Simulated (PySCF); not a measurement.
# One shape, several levels: CH5AlGeO (SMILES O=[CH][GeH2][AlH2])

Aim: a comparison of 5 runs (HF/STO-3G, HF/3-21G, BLYP/3-21G, r2SCAN/3-21G, B3LYP/6-31G*) of CH5AlGeO. 

Program for the calculation: PySCF 2.14.0.

## (1) Starting point

The species is CH5AlGeO (9 atoms), meant as a singlet with charge 0. SMILES: `O=[CH][GeH2][AlH2]`. Geometry: relaxed at PBE0-D4/def2-TZVP. This is one conformer, not always the lowest.

Bond lengths: O1–C2 1.199 Å, C2–Ge3 2.013 Å, Ge3–Al4 2.482 Å, C2–H5 1.116 Å, Ge3–H6 1.538 Å, Ge3–H7 1.545 Å, Al4–H8 1.586 Å, Al4–H9 1.585 Å. Some angles: O1–C2–Ge3 123.2°, C2–Ge3–Al4 109.4°, O1–C2–H5 120.0°, Ge3–C2–H5 116.8°, C2–Ge3–H6 106.9°, C2–Ge3–H7 105.8°, Al4–Ge3–H6 114.6°, Al4–Ge3–H7 111.2°, Ge3–Al4–H8 118.5°, Ge3–Al4–H9 121.0°.

## (2) Energy and gradient at HF/STO-3G (run 1)

job.py reads:

```python
# O=[CH][GeH2][AlH2]
import pyscf.grad
from pyscf import gto

system = gto.M(
    atom=[
    ('O', (-0.559900, 0.933700, -2.383700)),
    ('C', (0.288100, 0.366900, -1.753500)),
    ('Ge', (0.548000, 0.626500, 0.225200)),
    ('Al', (-0.849600, -1.010200, 1.461300)),
    ('H', (0.962400, -0.366200, -2.257100)),
    ('H', (0.229300, 2.100100, 0.528800)),
    ('H', (2.052000, 0.385500, 0.486200)),
    ('H', (-0.703300, -2.549400, 1.107400)),
    ('H', (-1.878600, -0.533100, 2.568200)),
],
    max_memory=1860,
    charge=0,
    verbose=4,
    basis='sto-3g',
)

mf = system.RHF()
mf.conv_tol = 1e-10
mf.kernel()
if not mf.converged:
    mf = mf.newton().run(mf.mo_coeff, mf.mo_occ)

etot = mf.e_tot
print('Final energy', etot)
grad = mf.Gradients().kernel()
mf.analyze()
```

The run is started by

```sh
$ OMP_NUM_THREADS=1 python job.py
```

Standard output:

```text
PySCF version 2.14.0

[... 68 lines left out ...]
Final energy -2404.898028762737
[... 17 lines left out ...]
DFT Exchange-Correlation Energy =     -112.258594932898404
[... 7 lines left out ...]
MO #6   energy= -45.4051278494831  occ= 2
[... 5 lines left out ...]
MO #12  energy= -4.47336523242342  occ= 2
[... 5 lines left out ...]
MO #18  energy= -0.756591735039709 occ= 2
[... 5 lines left out ...]
MO #24  energy= -0.607982228169505 occ= 2
[... 5 lines left out ...]
MO #30  energy= -0.355186323345203 occ= 2
[... 5 lines left out ...]
MO #36  energy= 0.462242353706029  occ= 0
[... 5 lines left out ...]
MO #42  energy= 0.996682621298482  occ= 0
[... 54 lines left out ...]
Dipole moment(X, Y, Z, Debye):  0.40968, -1.38912,  2.06562
```

It took 3.3 s on 1 thread of Intel Xeon at 2.70GHz, shared host; peak memory 0.12 GiB.

## (3) Energy and gradient at HF/3-21G (run 2)

run.py reads:

```python
import pyscf.grad
from pyscf import gto

mol = gto.M(
    atom=[
    ('O', (-0.559900, 0.933700, -2.383700)),
    ('C', (0.288100, 0.366900, -1.753500)),
    ('Ge', (0.548000, 0.626500, 0.225200)),
    ('Al', (-0.849600, -1.010200, 1.461300)),
    ('H', (0.962400, -0.366200, -2.257100)),
    ('H', (0.229300, 2.100100, 0.528800)),
    ('H', (2.052000, 0.385500, 0.486200)),
    ('H', (-0.703300, -2.549400, 1.107400)),
    ('H', (-1.878600, -0.533100, 2.568200)),
],
    charge=0,
    verbose=3,
    spin=0,
    max_memory=1860,
    basis='3-21g',
)

mf = mol.RHF()
mf.conv_tol = 1e-10
mf.kernel()
if not mf.converged:
    mf = mf.newton().run(mf.mo_coeff, mf.mo_occ)

e_final = mf.e_tot
print('Final energy', e_final)
grad = mf.Gradients().kernel()
dip = mf.dip_moment()
pop, q = mf.mulliken_pop()
```

The run is started by

```sh
$ OMP_NUM_THREADS=1 python run.py
```

Standard output:

```text
converged SCF energy = -2420.86518808885
Final energy -2420.865188088846
[... 8 lines left out ...]
Dipole moment(X, Y, Z, Debye):  1.23484, -1.55290,  2.08090
[... 73 lines left out ...]
charge of    8H =     -0.23457
```

It took 3.3 s on 1 thread of Intel Xeon at 2.70GHz, shared host; peak memory 0.13 GiB.

Runs 3 to 4 aren't shown in full; the table further down has their settings and results.

## (4) Energy and gradient at B3LYP/6-31G(d) (spherical functions) (run 5)

run.py reads:

```python
# O=[CH][GeH2][AlH2]
from pyscf import gto, dft

mol = gto.M(
    atom='''
O     -0.559900     0.933700    -2.383700
C      0.288100     0.366900    -1.753500
Ge     0.548000     0.626500     0.225200
Al    -0.849600    -1.010200     1.461300
H      0.962400    -0.366200    -2.257100
H      0.229300     2.100100     0.528800
H      2.052000     0.385500     0.486200
H     -0.703300    -2.549400     1.107400
H     -1.878600    -0.533100     2.568200
''',
    spin=0,
    verbose=4,
    charge=0,
    basis='6-31g*',
    max_memory=1860,
)

mf = dft.RKS(mol, xc='b3lyp')
mf.conv_tol = 1e-10
mf.grids.level = 5
mf.kernel()
if not mf.converged:
    mf = mf.newton().run(mf.mo_coeff, mf.mo_occ)

etot = mf.e_tot
print(f'total energy: {etot:.8f} hartree')
grad = mf.nuc_grad_method().kernel()
mf.analyze()
```

The run is started by

```sh
$ OMP_NUM_THREADS=1 python run.py
```

Standard output:

```text
PySCF version 2.14.0

[... 107 lines left out ...]
MO #4   energy= -44.3241493055805  occ= 2
[... 11 lines left out ...]
MO #16  energy= -2.70498659855254  occ= 2
[... 11 lines left out ...]
MO #28  energy= -0.396229393480143 occ= 2
[... 11 lines left out ...]
MO #40  energy= 0.112281876383904  occ= 0
[... 11 lines left out ...]
MO #52  energy= 0.444158955321333  occ= 0
[... 11 lines left out ...]
MO #64  energy= 0.858813293193944  occ= 0
[... 11 lines left out ...]
MO #76  energy= 1.72496494508027   occ= 0
[... 11 lines left out ...]
MO #88  energy= 3.48674747413345   occ= 0
[... 100 lines left out ...]
Dipole moment(X, Y, Z, Debye):  1.05770, -1.20424,  1.45888
```

It took 52 s on 1 thread of Intel Xeon at 2.70GHz, shared host; peak memory 0.86 GiB.

## (5) All runs side by side

```
run                               level  integration grid   energy (Eh)  dipole moment (D)  HOMO energy (eV)  LUMO energy (eV)  wall time
  1                           HF/STO-3G                 –  -2404.898029               2.52             -6.92              7.64      3.3 s
  2                            HF/3-21G                 –  -2420.865188               2.88             -9.65              0.30      3.3 s
  3                          BLYP/3-21G                 5  -2423.672017               1.66             -4.91             -2.85       24 s
  4                        r2SCAN/3-21G                 5  -2423.466620               1.96             -5.39             -2.85       36 s
  5  B3LYP/6-31G* (spherical functions)                 5  -2435.487376               2.17             -6.36             -2.40       52 s
```

## (6) Summary of results

| quantity | value |
| --- | --- |
| run 5: total energy | -2435.48738 Eh |
| run 5: dipole moment | 2.17 D |
| run 5: HOMO energy | -6.36 eV |
| run 5: LUMO energy | -2.40 eV |
| run 5: HOMO–LUMO gap | 3.96 eV |
| run 5: largest force on an atom | 1.006 eV/Å |

The dipole moment (its size) runs from 1.66 D (BLYP/3-21G) to 2.88 D (HF/3-21G). The HOMO–LUMO gap runs from 2.06 eV (BLYP/3-21G) to 14.57 eV (HF/STO-3G). The two ends differ in method and basis. Totals of different functionals can't be ranked against each other. In run 1 the basis is minimal, so the values are rough. All runs together took 2 min, the longest 52 s.
